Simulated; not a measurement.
# AlGaSbN: elastic constants

This session takes AlGaSbN and sets out to read the electric field gradients at the nuclei and get the elastic tensor.

Program: an electronic-structure code. Level of theory: DFT PBEsol, scalar-relativistic, plane waves, PAW. These are calculated values, not measurements.

1 further run of the same task is left out (set aside as unsound or not needed).

## (1) The system as given

The structure is trigonal, space group P3m1 (No. 156). Conventional cell: a = 3.567 Å, b = 3.567 Å, c = 6.692 Å, α = 90.00°, β = 90.00°, γ = 120.00°. Al (site symmetry 3m) has 1 N at 1.87 Å as nearest neighbours. Ga (site symmetry 3m) is surrounded by 3 N at 2.11 Å. Sb (site symmetry 3m) is surrounded by 3 Al at 2.62 Å and 1 Ga at 2.74 Å. N (site symmetry 3m) is surrounded by 1 Al at 1.87 Å and 3 Ga at 2.11 Å.

Structure file:

```
CELL_PARAMETERS angstrom
3.56669 0.00000 0.00000
-1.78334 3.08884 0.00000
0.00000 0.00000 6.69218
ATOMIC_POSITIONS crystal
Al 0.00000 0.00000 0.90505
Ga 0.66667 0.33333 0.55748
Sb 0.66667 0.33333 0.14799
N 0.00000 0.00000 0.62588
```

This is a trial structure built by rule; it need not be a known or stable form of this composition.

This cell was relaxed beforehand with the same method: volume 18.43 Å³/atom, gap on the mesh none (metal).

The cell was built by a swap of N by Sb on half of its sites in AlGaN2; it need not be the stable form of this composition.

## (2) Electric field gradients at the nuclei

input.yaml

```yaml
crystal:
  lattice:
    - [3.5666889653, 0.0, 0.0]
    - [-1.7833444826, 3.0888432513, 0.0]
    - [0.0, 0.0, 6.6921832371]
  atoms:
    - { symbol: Al, position: [0.0, 0.0, 0.9050532515] }
    - { symbol: Ga, position: [0.6666666667, 0.3333333333, 0.5574772455] }
    - { symbol: Sb, position: [0.6666666667, 0.3333333333, 0.1479897564] }
    - { symbol: "N", position: [0.0, 0.0, 0.6258797566] }
basis:
  ecutwfc: 420
kpoints:
  mp_grid: { grid: [12, 12, 8] }
hamiltonian:
  xc: pbesol
scf:
  occupations: { method: fermi_dirac, width: 0.15 }
output:
  forces: true
  stress: true
  eigenvalues: true
  efg: {}
checkpoint:
  read: start.run
  write: ck
  compress: false
  write_wavefunctions: false
  write_every: 100000
```

The run is started by

```bash
$ dft run input.yaml --threads 2 --pin off --max-ram 6144MiB --backend cpu --events-out ev --progress --plain --runs-dir out
```

Standard output:

```text
Warning: RAYON_NUM_THREADS=2 ignored (pool sized by the plan → 2); use --threads N
band count auto-derived: 23 (N_el = 36.0; filled up to band 18; 22 by the electrons, moments and atoms)
Sb: output.efg is read without spin–orbit coupling, which moves field gradients at and beside such atoms by some per cent and up to a factor of two; PAW files take it under magnetization.noncollinear and magnetization.spin_orbit
Engine: dft, aarch64-unknown-linux-gnu
Pseudopotentials: kind: paw
Pseudopotential: Al, paw, valence charge 3, recommended cutoff 420 eV (normal), Al.paw
Pseudopotential: Ga, paw, valence charge 13, recommended cutoff 420 eV (normal), Ga.paw
Pseudopotential: Sb, paw, valence charge 15, recommended cutoff 420 eV (normal), Sb.paw
Pseudopotential: N, paw, valence charge 5, recommended cutoff 420 eV (normal), N.paw
Functional definition: PBEsol
  exchange = pbesol_x
  correlation = pbesol_c
Crystal: 4 atoms, lattice volume = 73.727 Å³
Basis set: ecut = 420 eV, 1433 PW (Γ), exchange–correlation on 48×48×90 points (8 copies of the dense FFT grid, shifted against one another)
Bands: 23, of which v1, the nominal top of the filled ones, is band 18 counted from 1 (17 counted from 0)
Symmetry: 6 space group operations
Space group: P3m1 (ITA 156), of the structure as read, at distance tolerance 4.2e-5 Å
k-points: 131 of 1152 (time reversal used)
Non-local potential: Al, projectors of the file, l = 0: 2, l = 1: 2, l = 2: 1
Non-local potential: Ga, projectors of the file, l = 0: 2, l = 1: 2, l = 2: 3, l = 3: 1
Non-local potential: Sb, projectors of the file, l = 0: 2, l = 1: 2, l = 2: 2, l = 3: 2
Non-local potential: N, projectors of the file, l = 0: 2, l = 1: 2, l = 2: 1
PAW form: soft (Blöchl's): semilocal exchange-correlation on the pseudo side does not see the compensation charge
PAW frozen core: Al, regenerated for the run's functional, and the local potential with it (the file was generated under x = pbe(κ = 0.804, μ = 0.2195149727645171), c = pbe(β = 0.06672455060314922))
PAW frozen core: Ga, regenerated for the run's functional, and the local potential with it (the file was generated under x = pbe(κ = 0.804, μ = 0.2195149727645171), c = pbe(β = 0.06672455060314922))
PAW frozen core: Sb, regenerated for the run's functional, and the local potential with it (the file was generated under x = pbe(κ = 0.804, μ = 0.2195149727645171), c = pbe(β = 0.06672455060314922))
PAW frozen core: N, regenerated for the run's functional, and the local potential with it (the file was generated under x = pbe(κ = 0.804, μ = 0.2195149727645171), c = pbe(β = 0.06672455060314922))
PAW one-centre angular grid: Al, 110 points (default); XC on 64 Gauss nodes
PAW one-centre angular grid: Ga, 590 points (default); XC on 64 Gauss nodes
PAW one-centre angular grid: Sb, 590 points (default); XC on 64 Gauss nodes
PAW one-centre angular grid: N, 110 points (default); XC on 64 Gauss nodes
Initial density: read from a saved state, or passed on in memory by an earlier SCF of this step, an earlier step, the calling program or the single point that the run made first
Stability of the state it starts from, as read at its close in the unpolarized treatment: not read negative (Ritz values of 1 − χ₀K, real part plus size of imaginary part, from 1.0 to 1.3, by its mixing steps under the symmetry group of the SCF that read it)
Initial wavefunctions: pseudopotential atomic-orbital guess
Functional: x = pbesol(κ = 0.804, μ = 0.12345679012345678), c = pbesol(β = 0.046)
iter 1 solved again at ethr=3.77e-7 eV; its pass at ethr=3.10e-3 eV (dr2=1.36e-4 eV) is discarded
SCF iter   1: F=—  HF=-11054.169106 eV  |F-HF|=—  |Δ(HF+E_count)|=         —  Δρ=3.02e-6  dr2=1.16e-8  ethr=3.77e-7  ⟨swp⟩=3.0  Hψ=21953  notcnv=0
eigensolver tolerance schedule: the retry pair's looser diagonalisation over-reported the residual by 11650.38 of it (diagonalisation noise at an unbounded share of the residual, at the tolerance the schedule requests for it); recorded, not acted on — ethr = c·dr2/N_el stays at c = 1.0e-1
preconditioner: auto → Kerker (q_TF=auto, 2.421 Å⁻¹)  [metal: Δε(μ)=0.010 eV  Ē_g=12.911 eV  σ=0.150 eV  W_gap=0.02  n_scr=22 (ndim 8)  ℏωp=22.1 eV  f_vac=0.000  D(μ)=1.61/eV (n_scr^D=4)]
SCF iter   2: F=—  HF=-11054.169107 eV  |F-HF|=—  |Δ(HF+E_count)|=   3.45e-7  Δρ=1.34e-6  dr2=2.41e-9  ethr=3.23e-11  ⟨swp⟩=7.8  Hψ=15849  notcnv=0
SCF iter   3: F=-11054.169107 eV  HF=-11054.169107 eV  |F-HF|=8.28e-10  |Δ(HF+E_count)|=  3.97e-10  Δρ=8.87e-7  dr2=1.03e-9  ethr=6.68e-12  ⟨swp⟩=2.0  Hψ=7580  notcnv=0
SCF 1 converged in 3 iterations: F = -11054.169107 eV  dr2 = 1.03e-9
SCF converged after 3 iterations
Free energy (F): -11054.169107 eV
Harris-Foulkes:  -11054.169107 eV  (|F-HF|=8.28e-10)
Internal energy: -11054.051484 eV  (E = F + TS)
E sigma→0 (E₀):  -11054.110295 eV
Entropy (-TS):   -0.117623 eV (-29.406 meV/atom)
Fermi energy:    9.356044 eV
--- Per-component energies (eV) ---
  E_band       = -212.342047
  E_kinetic    = 475.001171
  E_local      = -4019.488412  (includes V_loc(G=0)·N_el)
  E_nonlocal   = 849.578211
  E_hartree    = 1837.520146
  E_xc         = -303.942479
  E_vxc        = -258.699787  (∫ρ·V_xc dr)
  E_paw        = -7029.440363  (= ΣΔE_a)
  E_vpaw       = -933.774563  (= ΣTr[D̂ρ^β])
  E_aug_tail   = -0.000080  (compensation charges beyond the density's cutoff)
  E_ewald      = -2864.521751
  E_core_change = 1.242073  (= ΣΔE_core)
  E_smearing   = -0.117623  (= −TS)
  E_closure    = -0.000000  (closes the sum)
  Σ components = -11054.169107   (vs F -11054.169107, Δ=0.00e0)
--- Forces (eV/Å), atoms counted from 1 ---
  atom   1  Al     0.00000000     0.00000000    -0.00004833
  atom   2  Ga    -0.00000000     0.00000000     0.00000169
  atom   3  Sb    -0.00000000     0.00000000    -0.00000388
  atom   4  N     -0.00000000     0.00000000     0.00000770
  max |Σ_I F_I| component: 4.28e-5 eV/Å
--- Stress (GPa, compression-positive) ---
       -0.002322      -0.000000       0.000000
       -0.000000      -0.002322       0.000000
        0.000000       0.000000       0.002324
  P = ⅓ Tr σ = -0.0008 GPa (-0.008 kbar)
--- PAW observables at the nuclei: V_zz in 10²¹ V/m², potentials from the cell's mean, atoms counted from 1 ---
  atom   1  Al V_zz =    -4.378877   η = 0.0000   by run symmetry: allowed
            electrostatic potential = -1230.874506 V   contact ρ = none
  atom   2  Ga V_zz =    +5.050167   η = 0.0000   by run symmetry: allowed
            electrostatic potential = -4131.848779 V   contact ρ = none
  atom   3  Sb V_zz =    +3.612517   η = 0.0000   by run symmetry: allowed
            electrostatic potential = -8408.788384 V   contact ρ = none
  atom   4  N  V_zz =    -2.959054   η = 0.0000   by run symmetry: allowed
            electrostatic potential = -515.546397 V   contact ρ = none
--- Band table (eV; the first three rows and the last of 131) ---
  k-point 0: bands = ["-19.6282", "-19.6209", "-19.6209", "-19.5948", "-19.5948", "-7.1578", "-6.3418", "-6.3418", "-6.2669", "-6.2669", "-6.0356", "-2.5506", "1.5062", "6.0536", "6.0536", "6.3667", "6.8679", "11.2012", "11.2012", "12.7212", "14.3191", "14.3977", "14.3977"]
  k-point 1: bands = ["-19.6282", "-19.6209", "-19.6209", "-19.5948", "-19.5948", "-7.1570", "-6.3418", "-6.3418", "-6.2669", "-6.2669", "-6.0301", "-2.5953", "1.6506", "5.8152", "6.0546", "6.0546", "7.3617", "11.1999", "11.1999", "12.3198", "14.4165", "14.4165", "14.6786"]
  k-point 2: bands = ["-19.6282", "-19.6209", "-19.6209", "-19.5948", "-19.5948", "-7.1551", "-6.3418", "-6.3418", "-6.2670", "-6.2670", "-6.0165", "-2.6977", "2.0489", "5.0406", "6.0573", "6.0573", "7.9653", "11.1968", "11.1968", "11.6497", "14.4789", "14.4789", "15.0886"]
  k-point 130: bands = ["-19.6277", "-19.6241", "-19.6034", "-19.5815", "-19.5808", "-7.0284", "-6.3522", "-6.3242", "-6.2895", "-6.2284", "-4.8736", "0.2221", "1.4392", "3.3754", "3.4299", "5.1040", "5.5959", "7.1016", "10.2652", "10.6705", "11.0866", "12.9960", "13.4386"]
```

Wall time 11 s (2 threads of Arm Neoverse V1, shared host); peak memory 0.54 GiB.

Field gradients at the distinct sites:

| atom | V_zz (10²¹ V/m²) | η |
| --- | --- | --- |
| Al1 | -4.38 | 0.00 |
| Ga2 | 5.05 | 0.00 |
| Sb3 | 3.61 | 0.00 |
| N4 | -2.96 | 0.00 |

(Part 1 of 2 ends here.)
